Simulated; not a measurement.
# One shape, several levels: triplet C5H8O2

Aim: a comparison of 6 runs (UHF/STO-3G, U-r2SCAN/6-31G*, UB3LYP/6-31G*, UBLYP/6-31G*, UCAM-B3LYP/6-31G*, UCCSD(T)/6-31G*) of triplet C5H8O2. 

The results are computed with an electronic-structure code.

44 further runs of the same task are left out: 44 set aside as unsound or not needed. Runs told in other sessions of the task aren't counted.

## Step 1: The system as given

The species is C5H8O2 (15 atoms), meant as a triplet with charge 0. SMILES of the parent species: `C/C=C/C(=O)OC`. The shape is that of a PBE0-D4/def2-TZVP optimisation. This is one conformer, not always the lowest. That shape belongs to the parent species and isn't relaxed for this state.

Bond lengths: C1–C2 1.483 Å, C2–C3 1.330 Å, C3–C4 1.472 Å, C4–O5 1.205 Å, C4–O6 1.343 Å, O6–C7 1.421 Å, C1–H8 1.095 Å, C1–H9 1.095 Å, C1–H10 1.091 Å, C2–H11 1.088 Å, C3–H12 1.085 Å, C7–H13 1.091 Å, C7–H14 1.088 Å, C7–H15 1.091 Å. Some angles: C1–C2–C3 125.3°, C2–C3–C4 120.6°, C3–C4–O5 126.1°, C3–C4–O6 110.7°, O5–C4–O6 123.2°, C4–O6–C7 115.1°, C1–C2–H11 117.6°, C3–C2–H11 117.1°, C2–C1–H8 110.5°, C2–C1–H9 110.5°.

## Step 2: The energy at UHF/STO-3G (run 1)

The input, job.yaml:

```yaml
basis:
  gaussian:
    orbitals: STO-3G
crystal:
  periodic: [false, false, false]
  atoms:
    - {symbol: C, position_ang: [-2.707990, 0.668970, 1.083830]}
    - {symbol: C, position_ang: [-1.371070, 0.795220, 0.454750]}
    - {symbol: C, position_ang: [-0.510950, -0.202410, 0.273100]}
    - {symbol: C, position_ang: [0.793170, 0.039550, -0.365540]}
    - {symbol: O, position_ang: [1.201160, 1.099360, -0.768330]}
    - {symbol: O, position_ang: [1.499590, -1.100050, -0.449540]}
    - {symbol: C, position_ang: [2.779700, -0.972280, -1.054180]}
    - {symbol: H, position_ang: [-2.782810, 1.320650, 1.960210]}
    - {symbol: H, position_ang: [-3.490350, 0.995260, 0.391170]}
    - {symbol: H, position_ang: [-2.920720, -0.355520, 1.392210]}
    - {symbol: H, position_ang: [-1.065270, 1.781880, 0.112720]}
    - {symbol: H, position_ang: [-0.731670, -1.218110, 0.582720]}
    - {symbol: H, position_ang: [3.404900, -0.278700, -0.489660]}
    - {symbol: H, position_ang: [3.214740, -1.969360, -1.046130]}
    - {symbol: H, position_ang: [2.687560, -0.604470, -2.077320]}
magnetization:
  spin_polarized: true
  initial_magnetization: 2
output: {orbitals: {seedname: orbitals}}
hamiltonian:
  xc: hf
accuracy: high
```

Started as:

```bash
$ dft run job.yaml --threads 1 --pin off --max-ram 3480MiB --events-out events.jsonl --progress --plain --runs-dir runs
```

The log of the run:

```text
Warning: RAYON_NUM_THREADS=1 ignored (pool sized by the plan → 1); use --threads N
Functional definition: HF
  name "HF"
  exchange = exact_x
  correlation = 0
928 factors; integrals over basis functions are off by at most 6.2e-9 eV
mean field evaluation 1: about -9223.4901 eV, gradient 2.6e1 eV
mean field evaluation 2: about -9223.8859 eV, gradient 2.6e1 eV
mean field evaluation 4: about -9229.8857 eV, gradient 4.3e0 eV
mean field evaluation 8: about -9230.5795 eV, gradient 7.7e-1 eV
mean field evaluation 16: about -9230.6130 eV, gradient 1.0e-6 eV
mean field evaluation 32: about -9231.0618 eV, gradient 1.8e-6 eV
mean field evaluation 64: about -9229.9889 eV, gradient 1.5e0 eV
mean field evaluation 96: about -9231.0573 eV, gradient 5.0e-1 eV
mean field -9231.06181574 eV, -339.2352646899 hartree, gradient 3.1e-8 eV, S^2 2.248635; 5 other end points of the search recorded, 0 dependent functions left out
reference -9231.06181574 eV, -339.2352646899 hartree; 28, 26 occupied and 15, 17 virtual orbitals, 928 factors
Total energy: -9231.06181574 eV, -339.2352646899 hartree
```

Run time: 2.5 s. Hardware: 1 thread of Arm Neoverse V2, shared host; peak memory 0.12 GiB.

## Step 3: A single-point energy at U-r2SCAN/6-31G(d) (spherical functions) (run 2)

The input, molecule.yaml:

```yaml
crystal:
  periodic: [false, false, false]
  atoms:
    - {symbol: C, position_ang: [-2.707990, 0.668970, 1.083830]}
    - {symbol: C, position_ang: [-1.371070, 0.795220, 0.454750]}
    - {symbol: C, position_ang: [-0.510950, -0.202410, 0.273100]}
    - {symbol: C, position_ang: [0.793170, 0.039550, -0.365540]}
    - {symbol: O, position_ang: [1.201160, 1.099360, -0.768330]}
    - {symbol: O, position_ang: [1.499590, -1.100050, -0.449540]}
    - {symbol: C, position_ang: [2.779700, -0.972280, -1.054180]}
    - {symbol: H, position_ang: [-2.782810, 1.320650, 1.960210]}
    - {symbol: H, position_ang: [-3.490350, 0.995260, 0.391170]}
    - {symbol: H, position_ang: [-2.920720, -0.355520, 1.392210]}
    - {symbol: H, position_ang: [-1.065270, 1.781880, 0.112720]}
    - {symbol: H, position_ang: [-0.731670, -1.218110, 0.582720]}
    - {symbol: H, position_ang: [3.404900, -0.278700, -0.489660]}
    - {symbol: H, position_ang: [3.214740, -1.969360, -1.046130]}
    - {symbol: H, position_ang: [2.687560, -0.604470, -2.077320]}
basis:
  gaussian:
    orbitals: 6-31G_st_-spherical.json
magnetization:
  spin_polarized: true
  initial_magnetization: 2
hamiltonian:
  xc: r2scan
accuracy: high
output: {orbitals: {seedname: orbitals}}
```

The basis set 6-31G* is read from a file made from the Basis Set Exchange's data (not shown).

Started as:

```bash
$ dft run molecule.yaml --threads 1 --pin off --max-ram 3480MiB --events-out events.jsonl --progress --plain --runs-dir runs
```

The log of the run:

```text
Warning: RAYON_NUM_THREADS=1 ignored (pool sized by the plan → 1); use --threads N
Functional definition: r2SCAN
  name "r2SCAN"
  parameter k0 = 0.174
  parameter k1 = 0.065
  parameter a1 = 4.9479
  exchange = r2scan_x(k0 = k0, k1 = k1, a1 = a1)
  correlation = r2scan_c
2827 factors; integrals over basis functions are off by at most 1.5e-8 eV
mean field evaluation 1: about -9390.5244 eV, gradient 4.6e1 eV
mean field evaluation 2: about -9366.9340 eV, gradient 8.5e1 eV
mean field evaluation 4: about -9399.8724 eV, gradient 6.3e0 eV
mean field evaluation 8: about -9400.0768 eV, gradient 3.8e-1 eV
mean field evaluation 16: about -9400.0780 eV, gradient 1.2e-3 eV
mean field evaluation 32: about -9395.3480 eV, gradient 2.6e1 eV
mean field -9400.07799303 eV, -345.4464946421 hartree, gradient 3.7e-8 eV, S^2 2.010844; 2 other end points of the search recorded, 0 dependent functions left out
reference -9400.07799438 eV, -345.4464946916 hartree; 28, 26 occupied and 86, 88 virtual orbitals, 2827 factors
Total energy: -9400.07799438 eV, -345.4464946916 hartree
```

It took 51 s on 1 thread of Arm Neoverse V2, shared host; peak memory 0.67 GiB.

Runs 3 to 4 aren't shown in full; the table further down has their settings and results.

## Step 4: A single-point energy at UCAM-B3LYP/6-31G(d) (spherical functions) (run 5)

The input, job.yaml:

```yaml
crystal:
  periodic: [false, false, false]
  atoms:
    - symbol: C
      position_ang: [-2.707990, 0.668970, 1.083830]
    - symbol: C
      position_ang: [-1.371070, 0.795220, 0.454750]
    - symbol: C
      position_ang: [-0.510950, -0.202410, 0.273100]
    - symbol: C
      position_ang: [0.793170, 0.039550, -0.365540]
    - symbol: O
      position_ang: [1.201160, 1.099360, -0.768330]
    - symbol: O
      position_ang: [1.499590, -1.100050, -0.449540]
    - symbol: C
      position_ang: [2.779700, -0.972280, -1.054180]
    - symbol: H
      position_ang: [-2.782810, 1.320650, 1.960210]
    - symbol: H
      position_ang: [-3.490350, 0.995260, 0.391170]
    - symbol: H
      position_ang: [-2.920720, -0.355520, 1.392210]
    - symbol: H
      position_ang: [-1.065270, 1.781880, 0.112720]
    - symbol: H
      position_ang: [-0.731670, -1.218110, 0.582720]
    - symbol: H
      position_ang: [3.404900, -0.278700, -0.489660]
    - symbol: H
      position_ang: [3.214740, -1.969360, -1.046130]
    - symbol: H
      position_ang: [2.687560, -0.604470, -2.077320]
basis:
  gaussian:
    orbitals: 6-31G_st_-spherical.json
magnetization:
  spin_polarized: true
  initial_magnetization: 2
hamiltonian:
  xc: {name: CAM-B3LYP}
accuracy: high
output: {orbitals: {seedname: orbitals}}
```

The basis set 6-31G* is read from a file made from the Basis Set Exchange's data (not shown).

Started as:

```bash
$ dft run job.yaml --threads 1 --pin off --max-ram 3480MiB --events-out events.jsonl --progress --plain --runs-dir runs
```

The log of the run:

```text
Warning: RAYON_NUM_THREADS=1 ignored (pool sized by the plan → 1); use --threads N
Functional definition: CAM-B3LYP
  name "CAM-B3LYP"
  parameter alpha = 0.19
  parameter beta = 0.46
  parameter omega = 0.33/bohr
  parameter ac = 0.81
  exchange = (1 - alpha - beta)*b88_x + beta*b88_x_sr(omega) + alpha*exact_x + beta*exact_x_lr(omega)
  correlation = (1 - ac)*vwn5_c + ac*lyp_c
2827 factors; integrals over basis functions are off by at most 1.5e-8 eV
530 factors; integrals over basis functions are off by at most 2.7e-9 eV
mean field evaluation 1: about -9393.9260 eV, gradient 3.9e1 eV
mean field evaluation 2: about -9392.3655 eV, gradient 4.7e1 eV
mean field evaluation 4: about -9400.2876 eV, gradient 2.9e0 eV
mean field evaluation 8: about -9400.7027 eV, gradient 5.0e-1 eV
mean field evaluation 16: about -9400.7082 eV, gradient 3.3e-3 eV
mean field evaluation 32: about -9400.7082 eV, gradient 1.6e-6 eV
mean field -9400.70824824 eV, -345.4696560940 hartree, gradient 9.1e-8 eV, S^2 2.009914; 2 other end points of the search recorded, 0 dependent functions left out
reference -9400.70826823 eV, -345.4696568286 hartree; 28, 26 occupied and 86, 88 virtual orbitals, 2827 factors
Total energy: -9400.70826823 eV, -345.4696568286 hartree
```

It took 40 s on 1 thread of Arm Neoverse V2, shared host; peak memory 0.79 GiB.

## Step 5: The energy at UCCSD(T)/6-31G(d) (spherical functions) (run 6)

The input, input.yaml:

```yaml
crystal:
  periodic: [false, false, false]
  atoms:
    - {symbol: C, position_ang: [-2.707990, 0.668970, 1.083830]}
    - {symbol: C, position_ang: [-1.371070, 0.795220, 0.454750]}
    - {symbol: C, position_ang: [-0.510950, -0.202410, 0.273100]}
    - {symbol: C, position_ang: [0.793170, 0.039550, -0.365540]}
    - {symbol: O, position_ang: [1.201160, 1.099360, -0.768330]}
    - {symbol: O, position_ang: [1.499590, -1.100050, -0.449540]}
    - {symbol: C, position_ang: [2.779700, -0.972280, -1.054180]}
    - {symbol: H, position_ang: [-2.782810, 1.320650, 1.960210]}
    - {symbol: H, position_ang: [-3.490350, 0.995260, 0.391170]}
    - {symbol: H, position_ang: [-2.920720, -0.355520, 1.392210]}
    - {symbol: H, position_ang: [-1.065270, 1.781880, 0.112720]}
    - {symbol: H, position_ang: [-0.731670, -1.218110, 0.582720]}
    - {symbol: H, position_ang: [3.404900, -0.278700, -0.489660]}
    - {symbol: H, position_ang: [3.214740, -1.969360, -1.046130]}
    - {symbol: H, position_ang: [2.687560, -0.604470, -2.077320]}
basis:
  gaussian:
    orbitals: 6-31G_st_-spherical.json
magnetization:
  spin_polarized: true
  initial_magnetization: 2
correlation:
  method: ccsd_t
  frozen_orbitals: {C: 1, H: 0, O: 1}
accuracy: high
scf:
  omitted_lower_state_checks: [cluster_reference, increment]
```

The basis set 6-31G* is read from a file made from the Basis Set Exchange's data (not shown).

Started as:

```bash
$ dft run input.yaml --threads 1 --pin off --max-ram 3480MiB --events-out events.jsonl --progress --plain --runs-dir runs
```

The log of the run:

```text
Warning: RAYON_NUM_THREADS=1 ignored (pool sized by the plan → 1); use --threads N
[... 12 lines left out ...]
7 core orbitals not correlated: weight in the atoms' cores, before any rotation towards them, 1.000 or more for the frozen orbitals, at most 0.000 for the correlated occupied ones
[... 33 lines left out ...]
Total energy: -9377.72122634 eV, -344.6248986202 hartree
Checks for a lower state left out: cluster_reference, increment
```

Wall time 10 min (1 thread of Arm Neoverse V2, shared host); peak memory 2.9 GiB.

## Step 6: Overview of the runs

```csv
run,level,frozen core orbitals,energy (Eh),HOMO energy (eV),⟨S²⟩,wall time
1,UHF/STO-3G,–,-339.235265,-4.60,2.249,2.5 s
2,U-r2SCAN/6-31G* (spherical functions),–,-345.446495,-2.87,2.011,51 s
3,UB3LYP/6-31G* (spherical functions),–,-345.637442,-3.38,2.008,35 s
4,UBLYP/6-31G* (spherical functions),–,-345.503351,-2.21,2.005,54 s
5,UCAM-B3LYP/6-31G* (spherical functions),–,-345.469657,-4.89,2.010,40 s
6,UCCSD(T)/6-31G* (spherical functions),7,-344.624899,–,2.044,10 min
```

## Step 7: Outcome

| quantity | value |
| --- | --- |
| run 6: total energy | -344.62490 Eh |
| run 6: correlation energy (7 core orbitals frozen) | -1022.1 mEh |
| run 6: (T) correction | -29.74 mEh |
| run 6: ⟨S²⟩ of the reference determinant | 2.044 |
| run 6: T1 diagnostic | 0.017 |

**Reading.** Totals of different functionals can't be ranked against each other. In run 1 the basis is minimal, so the values are rough. Spin contamination of the reference: run 1 ⟨S²⟩ = 2.25. All runs together took 13 min, the longest 10 min.
